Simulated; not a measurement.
# KBr: LDA, GGA and meta-GGA on one cell, part 2 of 2

How much do pressure and electronic structure of KBr hang on the functional? The cell is held and solved under LDA, PBEsol, r²SCAN. Some runs scale the volume too.

Several functionals; a database cell (COD). Earlier steps stand in the parts before.

## 6. PBEsol, LAPW, volume × 0.96

The COD entry's cell or inner coordinates are ideal or old and differ from later refinements, so a difference from it is no clean test against experiment.

File input.yaml:

```yaml
crystal:
  lattice:
    - [0.0, 3.2480013019, 3.2480013019]
    - [3.2480013019, 0.0, 3.2480013019]
    - [3.2480013019, 3.2480013019, 0.0]
  atoms:
    - { symbol: K, position: [0.0, 0.0, 0.0] }
    - { symbol: Br, position: [0.5, 0.5, 0.5] }
kpoints:
  mp_grid: { grid: [6, 6, 6] }
scf:
  occupations: { method: fermi_dirac, width: 0.01 }
hamiltonian:
  xc: pbesol
  pseudopotentials: { kind: all_electron, lapw: { basis_error: 0.001 } }
output:
  forces: true
  stress: true
  eigenvalues: true
```

The log of the run, shortened:

```text
LAPW: plane waves up to 5.908 Å⁻¹, error target 1.0e-3 eV per atom; small_component_spin mean_spin; K in spheres of 1.636 Å, 9 of its electrons in bands, Dirac shells []; Br in spheres of 1.612 Å, 25 of its electrons in bands, Dirac shells []
[...]
Pseudopotentials: kind: all_electron
Pseudopotential: K, LAPW, valence charge 9, Koelling and Harmon's equation, gaussian nucleus
Pseudopotential: Br, LAPW, valence charge 25, Koelling and Harmon's equation, gaussian nucleus
Functional definition: PBEsol
[...]
Crystal: 2 atoms, lattice volume = 68.530 Å³
Basis set: ecut = 132.98218800787222 eV, 259 PW (Γ), exchange–correlation at level 2
Bands: 21, of which v1, the nominal top of the filled ones, is band 17 counted from 1 (16 counted from 0)
Symmetry: 48 space group operations
Space group: Fm-3m (ITA 225), of the structure as read, at distance tolerance 4.1e-5 Å
k-points: 16 of 216
[...]
SCF iter   1: F=—  HF=-87244.956073 eV  |F-HF|=—  |Δ(HF+E_count)|=         —  Δρ=1.36e-2  dr2=3.21e-1  ethr=9.46e-4  ⟨swp⟩=2.1  Hψ=2151  notcnv=0
[...]
SCF iter   7: F=-87244.817740 eV  HF=-87244.817740 eV  |F-HF|=2.68e-9  |Δ(HF+E_count)|=   9.84e-9  Δρ=1.25e-6  dr2=1.71e-9  ethr=5.92e-11  ⟨swp⟩=3.0  Hψ=1152  notcnv=0
[...]
SCF converged after 7 iterations
Free energy (F): -87244.817740 eV
[...]
E sigma→0 (E₀):  -87244.817740 eV
Fermi energy:    4.635147 eV
[...]
--- Forces (eV/Å), atoms counted from 1 ---
  atom   1  K     -0.00000000    -0.00000000     0.00000000
  atom   2  Br     0.00000000    -0.00000000    -0.00000000
[...]
--- Stress (GPa, compression-positive) ---
        0.406676      -0.000000       0.000000
       -0.000000       0.406676       0.000000
        0.000000       0.000000       0.406676
  P = ⅓ Tr σ = 0.4067 GPa (4.067 kbar)
--- Band table (eV; the first three rows and the last of 16) ---
[... band rows left out ...]
[...]
```

Wall time 4.2 s (1 thread, shared host).

This run gives: pressure 0.41 GPa; gap on the k mesh 4.40 eV.

## 7. PBEsol, PAW, volume × 0.96

input.yaml: that of step 6 with these lines changed.

```diff
@@ -14,3 +14,3 @@
   xc: pbesol
-  pseudopotentials: { kind: all_electron, lapw: { basis_error: 0.001 } }
+  pseudopotentials: { kind: paw }
 output:
@@ -19 +19,2 @@
   eigenvalues: true
+  efg: { contact_densities: true }
```

The log of the run, shortened:

```text
[...]
[... 4 set-up lines as earlier in the session ...]
[...]
Crystal: 2 atoms, lattice volume = 68.530 Å³
Basis set: ecut = 420 eV, 1363 PW (Γ), exchange–correlation on 64×64×64 points (8 copies of the dense FFT grid, shifted against one another)
Bands: 12, of which v1, the nominal top of the filled ones, is band 8 counted from 1 (7 counted from 0)
[... 2 set-up lines as earlier in the session ...]
k-points: 16 of 216
[...]
SCF iter   1: F=—  HF=-4255.983201 eV  |F-HF|=—  |Δ(HF+E_count)|=         —  Δρ=2.05e-3  dr2=2.94e-3  ethr=1.77e-3  ⟨swp⟩=7.0  Hψ=1357  notcnv=0
[...]
Fermi energy:    3.516216 eV
[...]
--- Forces (eV/Å), atoms counted from 1 ---
  atom   1  K     -0.00000000     0.00000000    -0.00000000
  atom   2  Br     0.00000000    -0.00000000    -0.00000000
[...]
--- Stress (GPa, compression-positive) ---
        0.409550       0.000000       0.000000
       -0.000000       0.409550       0.000000
        0.000000       0.000000       0.409550
  P = ⅓ Tr σ = 0.4095 GPa (4.095 kbar)
--- PAW observables at the nuclei: V_zz in 10²¹ V/m², potentials from the cell's mean, atoms counted from 1 ---
  atom   1  K  V_zz =    -0.000000   η = 0.0000   by run symmetry: forbidden
            electrostatic potential = -2063.106028 V   contact ρ = 34665.688242 e/Å³
  atom   2  Br V_zz =    +0.000000   η = 0.0000   by run symmetry: forbidden
            electrostatic potential = -4904.957926 V   contact ρ = 292707.093908 e/Å³
--- Band table (eV; the first three rows and the last of 16) ---
  k-point 0: bands = ["-26.2013", "-11.0605", "-9.7511", "-9.7511", "-9.7511", "1.3101", "1.3101", "1.3101", "5.7113", "8.8413", "8.8413", "8.8413"]
[...]
```

Wall time 4.1 s (1 thread, shared host).

Read from it: pressure 0.41 GPa; gap on the k mesh 4.40 eV.

## 8. r²SCAN, LAPW

File input.yaml:

```yaml
crystal:
  lattice:
    - [0.0, 3.2925, 3.2925]
    - [3.2925, 0.0, 3.2925]
    - [3.2925, 3.2925, 0.0]
  atoms:
    - { symbol: K, position: [0.0, 0.0, 0.0] }
    - { symbol: Br, position: [0.5, 0.5, 0.5] }
kpoints:
  mp_grid: { grid: [6, 6, 6] }
  band_path:
    path:
      - [0.0, 0.0, 0.0]
      - [0.5, 0.0, 0.5]
      - [0.625, 0.25, 0.625]
      - [0.375, 0.375, 0.75]
      - [0.0, 0.0, 0.0]
      - [0.5, 0.5, 0.5]
      - [0.5, 0.25, 0.75]
      - [0.5, 0.0, 0.5]
    npoints: 5
scf:
  occupations: { method: fermi_dirac, width: 0.01 }
hamiltonian:
  xc: r2scan
  pseudopotentials: { kind: all_electron, lapw: { basis_error: 0.001 } }
output:
  forces: true
  stress: true
  eigenvalues: true
```

The log of the run, shortened:

```text
LAPW: plane waves up to 5.809 Å⁻¹, error target 1.0e-3 eV per atom; small_component_spin mean_spin; K in spheres of 1.654 Å, 9 of its electrons in bands, Dirac shells []; Br in spheres of 1.639 Å, 25 of its electrons in bands, Dirac shells []
[...]
[... 3 set-up lines as earlier in the session ...]
Functional definition: r2SCAN
[...]
Crystal: 2 atoms, lattice volume = 71.385 Å³
Basis set: ecut = 128.54686550261042 eV, 259 PW (Γ), exchange–correlation at level 3
Bands: 21, of which v1, the nominal top of the filled ones, is band 17 counted from 1 (16 counted from 0)
[... 2 set-up lines as earlier in the session ...]
k-points: 16 of 216
[...]
the basis was enlarged: its passes take 385.3 KiB over the memory plan, 1 of 1 planned eigensolver slots
[...]
SCF iter   7: F=-87331.149521 eV  HF=-87331.149521 eV  |F-HF|=2.10e-9  |Δ(HF+E_count)|=   6.29e-9  Δρ=6.75e-7  dr2=4.09e-10  dr2_τ=7.24e-10  ethr=2.54e-11  ⟨swp⟩=3.0  Hψ=1117  notcnv=0
[...]
NSCF: frozen V_eff on 36 k-points
SCF converged after 7 iterations
Free energy (F): -87331.149521 eV
[...]
E sigma→0 (E₀):  -87331.149521 eV
Fermi energy:    4.334658 eV
[...]
--- Forces (eV/Å), atoms counted from 1 ---
  atom   1  K     -0.00000000     0.00000000    -0.00000000
  atom   2  Br     0.00000000    -0.00000000    -0.00000000
[...]
--- Stress (GPa, compression-positive) ---
        0.166862      -0.000000      -0.000000
       -0.000000       0.166862      -0.000000
       -0.000000      -0.000000       0.166862
  P = ⅓ Tr σ = 0.1669 GPa (1.669 kbar)
--- Band table (eV; the first three rows and the last of 16) ---
[... band rows left out ...]
[...]
```

Wall time 11 s (1 thread, shared host).

Result: pressure 0.17 GPa; gap 5.10 eV, direct at Γ.

## 9. r²SCAN, PAW

input.yaml: that of step 8 with these lines changed.

```diff
@@ -25,3 +25,3 @@
   xc: r2scan
-  pseudopotentials: { kind: all_electron, lapw: { basis_error: 0.001 } }
+  pseudopotentials: { kind: paw }
 output:
@@ -30 +30,2 @@
   eigenvalues: true
+  efg: { contact_densities: true }
```

The log of the run, shortened:

```text
[...]
[... 1 set-up line as earlier in the session ...]
Pseudopotential: K, paw, valence charge 9, recommended cutoff 500 eV (meta_gga)
Pseudopotential: Br, paw, valence charge 7, recommended cutoff 500 eV (meta_gga)
[... 1 set-up line as earlier in the session ...]
[...]
Crystal: 2 atoms, lattice volume = 71.385 Å³
Basis set: ecut = 500 eV, 1837 PW (Γ), exchange–correlation on 144×144×144 points (64 copies of the dense FFT grid, shifted against one another)
Bands: 12, of which v1, the nominal top of the filled ones, is band 8 counted from 1 (7 counted from 0)
[... 2 set-up lines as earlier in the session ...]
k-points: 16 of 216
[...]
SCF iter   1: F=—  HF=-4339.298936 eV  |F-HF|=—  |Δ(HF+E_count)|=         —  Δρ=2.48e-3  dr2=3.35e-3  dr2_τ=2.35e-3  ethr=1.77e-3  ⟨swp⟩=7.3  Hψ=1405  notcnv=0
[...]
Fermi energy:    3.264640 eV
[...]
--- Forces (eV/Å), atoms counted from 1 ---
  atom   1  K     -0.00000000     0.00000000    -0.00000000
  atom   2  Br     0.00000000    -0.00000000    -0.00000000
[...]
--- Stress (GPa, compression-positive) ---
        0.178969       0.000000      -0.000000
        0.000000       0.178969       0.000000
        0.000000       0.000000       0.178969
  P = ⅓ Tr σ = 0.1790 GPa (1.790 kbar)
--- PAW observables at the nuclei: V_zz in 10²¹ V/m², potentials from the cell's mean, atoms counted from 1 ---
  atom   1  K  V_zz =    +0.000000   η = 0.0000   by run symmetry: forbidden
            electrostatic potential = -2062.386045 V   contact ρ = 34723.102265 e/Å³
  atom   2  Br V_zz =    +0.000000   η = 0.0000   by run symmetry: forbidden
            electrostatic potential = -4904.672188 V   contact ρ = 292993.448718 e/Å³
--- Band table (eV; the first three rows and the last of 16) ---
  k-point 0: bands = ["-28.0857", "-12.0129", "-10.7924", "-10.7924", "-10.7924", "0.7108", "0.7108", "0.7108", "5.8075", "8.9465", "8.9465", "8.9465"]
[...]
```

Run time: 11 s. Hardware: 1 thread, shared host.

Result: pressure 0.18 GPa; gap 5.10 eV, direct at Γ.

## 10. Comparison

| run | pressure (GPa) | gap on the k mesh (eV) | SCF cycles, all passes |
| --- | --- | --- | --- |
| LDA, LAPW | -1.56 | 4.05 | 7 |
| LDA, PAW | -1.56 | 4.05 | 6 |
| PBEsol, LAPW | -0.24 | 4.30 | 7 |
| PBEsol, PAW | -0.23 | 4.30 | 6 |
| PBEsol, LAPW, volume × 0.96 | 0.41 | 4.40 | 7 |
| PBEsol, PAW, volume × 0.96 | 0.41 | 4.40 | 6 |
| r²SCAN, LAPW | 0.17 | 5.10 | 7 |
| r²SCAN, PAW | 0.18 | 5.10 | 6 |

Highest filled and lowest empty level at the labelled points (eV from each run's valence-band top):

| point | LDA top | LDA bottom | PBEsol top | PBEsol bottom | r²SCAN top | r²SCAN bottom |
| --- | --- | --- | --- | --- | --- | --- |
| Γ | 0.00 | 4.05 | 0.00 | 4.30 | 0.00 | 5.10 |
| X | -0.30 | 5.56 | -0.29 | 5.74 | -0.29 | 6.35 |
| U | -0.35 | 6.30 | -0.34 | 6.48 | -0.33 | 7.12 |
| K | -0.35 | 6.30 | -0.34 | 6.48 | -0.33 | 7.12 |
| Γ | 0.00 | 4.05 | 0.00 | 4.30 | 0.00 | 5.10 |
| L | -0.36 | 6.26 | -0.35 | 6.45 | -0.33 | 7.14 |
| W | -0.57 | 7.11 | -0.56 | 7.28 | -0.54 | 7.94 |
| X | -0.30 | 5.56 | -0.29 | 5.74 | -0.29 | 6.35 |

## 11. What came out

This closing draws on all 2 parts.

```
                             quantity      value
                 pressure, LDA (LAPW)  -1.56 GPa
              pressure, PBEsol (LAPW)  -0.24 GPa
              pressure, r²SCAN (LAPW)   0.17 GPa
pressure, PBEsol, LAPW, volume × 0.96   0.41 GPa
                             gap, LDA    4.05 eV
                          gap, PBEsol    4.30 eV
                          gap, r²SCAN    5.10 eV
```

In words: LAPW pressures run LDA (-1.6 GPa) < PBEsol (-0.2 GPa) < r²SCAN (0.2 GPa); a lower pressure means a smaller equilibrium volume. Gaps: LDA 4.05, PBEsol 4.30, r²SCAN 5.10 eV. These are Kohn-Sham gaps; semilocal ones mostly lie below the measured gap. A straight line through the two PBEsol volumes puts zero pressure near 35.17 Å³/atom. Over the pairs set side by side here (LDA, PBEsol, PBEsol, r²SCAN), PAW stays within 0.01 GPa of LAPW.
